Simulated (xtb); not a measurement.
# CH6FGeN (SMILES N[CH](F)[GeH3]), step by step, part 2 of 2

xtb 6.7.1. Earlier steps stand in the parts before.

### Step 3. The harmonic vibrations at GFN2-xTB (ALPB ethanol) (run 2)

The input, input.xyz:

```xyz
10

N     -0.499009     1.398200    -0.746046
C      0.438100     0.669835     0.041432
F      1.651418     0.627644    -0.673276
Ge     0.051685    -1.267706     0.463457
H     -0.874512     0.840348    -1.505175
H     -1.251748     1.764402    -0.181118
H      0.674598     1.246534     0.942407
H     -0.247455    -1.986161    -0.814547
H      1.214865    -1.920259     1.132487
H     -1.157952    -1.372828     1.340378
```

Run with:

```sh
$ xtb input.xyz --gfn 2 --hess --alpb ethanol -P 1 > run.log
```

Output (excerpt; [...] marks lines left out):

```text
* xtb version 6.7.1
[...]
      * Solvation model:               ALPB
        Solvent                        ethanol
[...]
        Solvent mass                       4.6070E+01 g/mol
[...]
          :  # basis functions                  28          :
[...]
          :  # electrons                        26          :
[...]
          :  Hamiltonian                  GFN2-xTB          :
[...]
          :  net charge                          0          :
          :  unpaired electrons                  0          :
[...]
   *** convergence criteria satisfied after 10 iterations ***
[...]
         ::                     SUMMARY                     ::
         :::::::::::::::::::::::::::::::::::::::::::::::::::::
         :: total energy             -14.757489827952 Eh    ::
         :: total w/o Gsasa/hb       -14.751362325228 Eh    ::
         :: gradient norm              0.000124952220 Eh/a0 ::
         :: HOMO-LUMO gap              6.420190753878 eV    ::
         ::.................................................::
         :: SCC energy               -14.854918054009 Eh    ::
         :: -> isotropic ES            0.028144982279 Eh    ::
         :: -> anisotropic ES          0.001761210434 Eh    ::
         :: -> anisotropic XC          0.003462185491 Eh    ::
         :: -> dispersion             -0.004598810034 Eh    ::
         :: -> Gsolv                  -0.010619875634 Eh    ::
         ::    -> Gelec               -0.004492372911 Eh    ::
         ::    -> Gsasa               -0.007565628790 Eh    ::
         ::    -> Ghb                 -0.001973137568 Eh    ::
         ::    -> Gshift               0.003411263635 Eh    ::
[...]
        13        2.0000           -0.3788708             -10.3096 (HOMO)
        14                         -0.1429330              -3.8894 (LUMO)
[...]
molecular dipole:
                 x           y           z       tot (Debye)
 q only:       -1.077      -0.250       0.465
   full:       -1.177      -0.229       0.574       3.378
molecular quadrupole (traceless):
[...]
          | TOTAL ENERGY              -14.757489828104 Eh   |
          | TOTAL ENTHALPY            -14.684294517635 Eh   |
          | TOTAL FREE ENERGY         -14.723078035106 Eh   |
          | GRADIENT NORM               0.000125624851 Eh/α |
[...]
```

Standard error:

```text
normal termination of xtb
```

It also wrote vibspectrum:

```text
$vibrational spectrum
#  mode     symmetry     wave number   IR intensity    selection rules
#                         cm**(-1)      (km*mol⁻¹)        IR
     1                      -0.00         0.00000          -
     2                       0.00         0.00000          -
     3                       0.00         0.00000          -
     4                       0.00         0.00000          -
     5                       0.00         0.00000          -
     6                       0.00         0.00000          -
     7        a             98.72        58.70110         YES
     8        a            103.30         9.40742         YES
     9        a            181.66         7.94937         YES
    10        a            238.55         4.89760         YES
    11        a            385.70        28.24125         YES
    12        a            481.68       104.51987         YES
    13        a            497.87        12.35046         YES
    14        a            601.42        53.31303         YES
    15        a            707.25       803.51510         YES
    16        a            766.48       135.15692         YES
    17        a            828.87        98.26182         YES
    18        a            842.87       130.11379         YES
    19        a            920.39       198.48382         YES
    20        a           1060.62        37.55705         YES
    21        a           1129.46        34.07383         YES
    22        a           1219.75        29.48738         YES
    23        a           1306.00        10.08602         YES
    24        a           1509.43        68.01578         YES
    25        a           1967.46       137.84168         YES
    26        a           2049.17       572.80349         YES
    27        a           2071.45       578.52885         YES
    28        a           2902.27        47.40461         YES
    29        a           3390.29         1.77817         YES
    30        a           3465.89         5.66754         YES
$end
```

Run time: 0.17 s. Hardware: 1 thread of Intel Xeon 6975P-C (Granite Rapids), shared host.

### Step 4. The harmonic vibrations at GFN2-xTB (ALPB ethanol) (run 3)

The input, detailed.inp:

```
$thermo
   temp=50.0,100.0,200.0,300.0,400.0,500.0
$end
```

The input, mol.xyz:

```xyz
10
CH6FGeN
N     -0.49901     1.39820    -0.74605
C      0.43810     0.66984     0.04143
F      1.65142     0.62764    -0.67328
Ge     0.05168    -1.26771     0.46346
H     -0.87451     0.84035    -1.50518
H     -1.25175     1.76440    -0.18112
H      0.67460     1.24653     0.94241
H     -0.24746    -1.98616    -0.81455
H      1.21487    -1.92026     1.13249
H     -1.15795    -1.37283     1.34038
```

Run with:

```sh
$ xtb mol.xyz -I detailed.inp --hess --alpb ethanol > run.log 2> xtb.err
```

Output (excerpt; [...] marks lines left out):

```text
* xtb version 6.7.1
[...]
      * Solvation model:               ALPB
        Solvent                        ethanol
[...]
        Solvent mass                       4.6070E+01 g/mol
[...]
          :  # basis functions                  28          :
[...]
          :  # electrons                        26          :
[...]
          :  Hamiltonian                  GFN2-xTB          :
[...]
          :  net charge                          0          :
          :  unpaired electrons                  0          :
[...]
   *** convergence criteria satisfied after 10 iterations ***
[...]
         ::                     SUMMARY                     ::
         :::::::::::::::::::::::::::::::::::::::::::::::::::::
         :: total energy             -14.757489828674 Eh    ::
         :: total w/o Gsasa/hb       -14.751362307318 Eh    ::
         :: gradient norm              0.000122815693 Eh/a0 ::
         :: HOMO-LUMO gap              6.420121616278 eV    ::
         ::.................................................::
         :: SCC energy               -14.854917506529 Eh    ::
         :: -> isotropic ES            0.028145062958 Eh    ::
         :: -> anisotropic ES          0.001761219536 Eh    ::
         :: -> anisotropic XC          0.003462247071 Eh    ::
         :: -> dispersion             -0.004598807818 Eh    ::
         :: -> Gsolv                  -0.010619970485 Eh    ::
         ::    -> Gelec               -0.004492449128 Eh    ::
         ::    -> Gsasa               -0.007565637856 Eh    ::
         ::    -> Ghb                 -0.001973147136 Eh    ::
         ::    -> Gshift               0.003411263635 Eh    ::
[...]
        13        2.0000           -0.3788700             -10.3096 (HOMO)
        14                         -0.1429348              -3.8895 (LUMO)
[...]
molecular dipole:
                 x           y           z       tot (Debye)
 q only:       -1.077      -0.250       0.465
   full:       -1.177      -0.229       0.574       3.378
molecular quadrupole (traceless):
[...]
          | TOTAL ENERGY              -14.757489828827 Eh   |
          | TOTAL ENTHALPY            -14.674849751917 Eh   |
          | TOTAL FREE ENERGY         -14.751783527616 Eh   |
          | GRADIENT NORM               0.000123472939 Eh/α |
[...]
```

Standard error:

```text
normal termination of xtb
```

Run time: 0.17 s. Hardware: 1 thread of Intel Xeon 6975P-C (Granite Rapids), shared host.

### Step 5. Summary of results

The summary covers parts 1 to 2.

| quantity | value |
| --- | --- |
| run 1, GFN2-xTB: total energy at the end | -14.75749 Eh |
| run 1, GFN2-xTB: dipole moment | 3.38 D |
| run 1, GFN2-xTB: HOMO energy | -10.31 eV |
| run 1, GFN2-xTB: LUMO energy | -3.89 eV |
| run 1, GFN2-xTB: HOMO–LUMO gap | 6.42 eV |
| run 1, GFN2-xTB: dispersion energy | -12.07 kJ/mol |
| run 1, GFN2-xTB: solvent term in the energy | -27.9 kJ/mol |
| run 1, GFN2-xTB: mean polarisability (D4 model) | 56.3 bohr³ |
| run 2, GFN2-xTB: lowest harmonic wavenumber | 99 cm⁻¹ |
| run 2, GFN2-xTB: highest harmonic wavenumber | 3466 cm⁻¹ |
| run 2, GFN2-xTB: zero-point energy | 171.8 kJ/mol |

In words: The optimisation (run 1, GFN2-xTB) took 13 steps and changed the energy by -0.004 eV. All 24 modes (run 2, GFN2-xTB) are real, so the shape is a minimum at this level. Mulliken charges (run 2, GFN2-xTB) run from -0.36 on N1 to +0.19 on H6. All 24 modes (run 3, GFN2-xTB) are real, so the shape is a minimum at this level.
